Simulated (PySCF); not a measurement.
# How the numerical set-up moves the result for InSi (quartet)

The method stays; parts of the set-up, such as the basis or the Hamiltonian, are changed.

The runs use PySCF 2.14.0; each script names its method and basis.

2 further runs of the same task are left out: 1 for a known fault of the program, 1 that didn't finish.

## (1) Where the work starts

InSi (quartet): 2 atoms, charge 0, spin multiplicity 4.

Bond lengths: In1–Si2 2.505 Å.

## (2) Base script

input.py reads:

```python
from pyscf import gto, dft

mol = gto.M(
    atom='In 0 0 0; Si 0 0 2.505',
    basis='def2-svpd',
    ecp={'In': 'def2-svpd'},
    charge=0,
    spin=3,
    verbose=3,
)
mf = dft.UKS(mol, xc='mn15')
mf.kernel()
mf.mulliken_pop()
mf.dip_moment()
print('orbital energies (hartree):', [e[max(0, n-3):n+3].round(4) for e, n in zip(mf.mo_energy, mol.nelec)])
```

Started as:

```bash
$ python input.py
```

Its log is not repeated here.

In short: E(SCF) = -478.918593 Eh, ⟨S²⟩ = 3.753, μ = 1.22 D.

The bond length is a typed value, not an optimised one. The quartet is typed in the script; nothing here shows that it is the ground state.

## (3) Cartesian functions on

Run 1 changes Cartesian functions: off → on.

input.py: that of step 2 with these lines changed.

```diff
@@ -8,2 +8,3 @@
     spin=3,
+    cart=True,
     verbose=3,
```

Started as:

```bash
$ python input.py
```

Standard output:

```text
converged SCF energy = -478.931267436874  <S^2> = 3.7532653  2S+1 = 4.0016323
 ** Mulliken pop       alpha | beta **
pop of  0 In 4s        1.32376 | 1.32481
pop of  0 In 5s       -0.31505 | -0.31515
pop of  0 In 6s        0.64561 | 0.61075
pop of  0 In 7s        0.33579 | 0.30698
pop of  0 In 8s        0.12607 | 0.25618
pop of  0 In 4px       0.53948 | 0.54276
pop of  0 In 4py       0.53948 | 0.54276
pop of  0 In 4pz       0.53235 | 0.54080
pop of  0 In 5px       0.45572 | 0.45094
pop of  0 In 5py       0.45572 | 0.45094
pop of  0 In 5pz       0.46464 | 0.45239
pop of  0 In 6px       0.12604 | 0.00690
pop of  0 In 6py       0.12604 | 0.00690
pop of  0 In 6pz       0.33409 | 0.06293
pop of  0 In 7px       0.11416 | -0.00035
pop of  0 In 7py       0.11416 | -0.00035
pop of  0 In 7pz       0.09592 | -0.00205
pop of  0 In 4dxx      0.62688 | 0.62900
pop of  0 In 4dxy      0.95868 | 0.96059
pop of  0 In 4dxz      0.95778 | 0.95944
pop of  0 In 4dyy      0.62688 | 0.62900
pop of  0 In 4dyz      0.95778 | 0.95944
pop of  0 In 4dzz      0.61852 | 0.62259
pop of  0 In 5dxx      0.00258 | -0.00218
pop of  0 In 5dxy      0.04163 | 0.03970
pop of  0 In 5dxz      0.05519 | 0.04078
pop of  0 In 5dyy      0.00258 | -0.00218
pop of  0 In 5dyz      0.05519 | 0.04078
pop of  0 In 5dzz      0.01879 | -0.00155
pop of  0 In 6dxx     -0.01559 | -0.03562
pop of  0 In 6dxy     -0.00035 | -0.00030
pop of  0 In 6dxz      0.01610 | -0.00010
pop of  0 In 6dyy     -0.01559 | -0.03562
pop of  0 In 6dyz      0.01610 | -0.00010
pop of  0 In 6dzz     -0.03878 | -0.04704
pop of  1 Si 1s        0.99875 | 0.99877
pop of  1 Si 2s        0.96593 | 0.96827
pop of  1 Si 3s        0.75188 | 0.75942
pop of  1 Si 4s        0.33759 | 0.39757
pop of  1 Si 5s       -0.33146 | -0.37064
pop of  1 Si 2px       0.98975 | 0.98483
pop of  1 Si 2py       0.98975 | 0.98483
pop of  1 Si 2pz       0.98986 | 0.98508
pop of  1 Si 3px       0.28694 | 0.01647
pop of  1 Si 3py       0.28694 | 0.01647
pop of  1 Si 3pz       0.31629 | 0.05084
pop of  1 Si 4px       0.44878 | -0.00144
pop of  1 Si 4py       0.44878 | -0.00144
pop of  1 Si 4pz       0.31878 | 0.02234
pop of  1 Si 3dxx      0.03449 | 0.00472
pop of  1 Si 3dxy      0.00001 | 0.00000
pop of  1 Si 3dxz      0.00444 | 0.00022
pop of  1 Si 3dyy      0.03449 | 0.00472
pop of  1 Si 3dyz      0.00444 | 0.00022
pop of  1 Si 3dzz      0.04376 | 0.02097
pop of  1 Si 4dxx      0.06012 | 0.05605
pop of  1 Si 4dxy      0.00004 | 0.00000
pop of  1 Si 4dxz      0.00562 | -0.00047
pop of  1 Si 4dyy      0.06012 | 0.05605
pop of  1 Si 4dyz      0.00562 | -0.00047
pop of  1 Si 4dzz      0.04992 | 0.05181
In total            19.00000 | 16.00000
 ** Mulliken atomic charges   ( Nelec_alpha | Nelec_beta ) **
charge of  0In =      0.10683  (    10.89837      9.99480 )
charge of  1Si =     -0.10683  (     8.10163      6.00520 )
Dipole moment(X, Y, Z, Debye):  0.00000, -0.00000, -1.23096
orbital energies (hartree): [array([-0.2239, -0.2239, -0.2181, -0.0445, -0.0445,  0.0265]), array([-0.796 , -0.4474, -0.3172, -0.083 , -0.0824, -0.0824])]
```

It took 8.4 s on 1 thread, shared host.

Outcome: E(SCF) = -478.931267 Eh (-0.3449 eV from the base), ⟨S²⟩ = 3.753, μ = 1.23 D.

## (4) Density fitting def2-universal-jkfit

Run 2 changes density fitting: none → def2-universal-jkfit.

input.py: that of step 2 with these lines changed.

```diff
@@ -11,2 +11,3 @@
 mf = dft.UKS(mol, xc='mn15')
+mf = mf.density_fit(auxbasis='def2-universal-jkfit')
 mf.kernel()
```

Started as:

```bash
$ python input.py
```

Standard output:

```text
converged SCF energy = -478.918620228114  <S^2> = 3.7529087  2S+1 = 4.0014541
 ** Mulliken pop       alpha | beta **
pop of  0 In 4s        1.29561 | 1.29576
pop of  0 In 5s       -0.30060 | -0.30056
pop of  0 In 6s        0.62764 | 0.62009
pop of  0 In 7s        0.31116 | 0.35233
pop of  0 In 8s        0.00569 | -0.02681
pop of  0 In 4px       0.53945 | 0.54273
pop of  0 In 4py       0.53945 | 0.54273
pop of  0 In 4pz       0.53236 | 0.54080
pop of  0 In 5px       0.45579 | 0.45101
pop of  0 In 5py       0.45579 | 0.45101
pop of  0 In 5pz       0.46479 | 0.45251
pop of  0 In 6px       0.12641 | 0.00687
pop of  0 In 6py       0.12641 | 0.00687
pop of  0 In 6pz       0.33181 | 0.06201
pop of  0 In 7px       0.11384 | -0.00034
pop of  0 In 7py       0.11384 | -0.00034
pop of  0 In 7pz       0.11569 | 0.01494
pop of  0 In 4dxy      0.95882 | 0.96074
pop of  0 In 4dyz      0.95793 | 0.95959
pop of  0 In 4dz^2     0.95573 | 0.95780
pop of  0 In 4dxz      0.95793 | 0.95959
pop of  0 In 4dx2-y2    0.95882 | 0.96074
pop of  0 In 5dxy      0.04148 | 0.03956
pop of  0 In 5dyz      0.05494 | 0.04065
pop of  0 In 5dz^2     0.05437 | 0.04669
pop of  0 In 5dxz      0.05494 | 0.04065
pop of  0 In 5dx2-y2    0.04148 | 0.03956
pop of  0 In 6dxy     -0.00035 | -0.00031
pop of  0 In 6dyz      0.01592 | -0.00010
pop of  0 In 6dz^2     0.00207 | 0.00226
pop of  0 In 6dxz      0.01592 | -0.00010
pop of  0 In 6dx2-y2   -0.00035 | -0.00031
pop of  1 Si 1s        0.99966 | 0.99966
pop of  1 Si 2s        0.98762 | 0.98758
pop of  1 Si 3s        0.69754 | 0.67942
pop of  1 Si 4s        0.19247 | 0.19405
pop of  1 Si 5s        0.09685 | 0.06015
pop of  1 Si 2px       0.98931 | 0.98424
pop of  1 Si 2py       0.98931 | 0.98424
pop of  1 Si 2pz       0.98950 | 0.98454
pop of  1 Si 3px       0.28605 | 0.01715
pop of  1 Si 3py       0.28605 | 0.01715
pop of  1 Si 3pz       0.31619 | 0.05122
pop of  1 Si 4px       0.45026 | -0.00154
pop of  1 Si 4py       0.45026 | -0.00154
pop of  1 Si 4pz       0.31635 | 0.02446
pop of  1 Si 3dxy      0.00001 | 0.00000
pop of  1 Si 3dyz      0.00444 | 0.00022
pop of  1 Si 3dz^2     0.00632 | 0.00402
pop of  1 Si 3dxz      0.00444 | 0.00022
pop of  1 Si 3dx2-y2    0.00001 | 0.00000
pop of  1 Si 4dxy      0.00004 | 0.00000
pop of  1 Si 4dyz      0.00566 | -0.00047
pop of  1 Si 4dz^2     0.00118 | -0.00290
pop of  1 Si 4dxz      0.00566 | -0.00047
pop of  1 Si 4dx2-y2    0.00004 | 0.00000
In total            19.00000 | 16.00000
 ** Mulliken atomic charges   ( Nelec_alpha | Nelec_beta ) **
charge of  0In =      0.05661  (    10.92480     10.01860 )
charge of  1Si =     -0.05661  (     8.07520      5.98140 )
Dipole moment(X, Y, Z, Debye): -0.00000, -0.00000, -1.22270
orbital energies (hartree): [array([-0.2235, -0.2235, -0.2177, -0.0443, -0.0443,  0.0324]), array([-0.7966, -0.4461, -0.316 , -0.0818, -0.0806, -0.0806])]
```

It took 7.5 s on 1 thread, shared host.

This run: E(SCF) = -478.918620 Eh (-0.0007 eV from the base), ⟨S²⟩ = 3.753, μ = 1.22 D.

## (5) Comparison

```csv
run,E(SCF) (hartree),from base (eV),SCF dipole (D),functions
base,-478.918593,0,1.22,56
Cartesian functions on,-478.931267,-0.3449,1.23,n/a
density fitting def2-universal-jkfit,-478.918620,-0.0007,1.22,56
```

Wall time on 1 thread, shared host, start-up included: base 7.5 s; Cartesian functions on 8.4 s; density fitting def2-universal-jkfit 7.5 s.

In words: The largest comparable shift of the SCF energy, -0.345 eV, comes with the run “Cartesian functions on”.
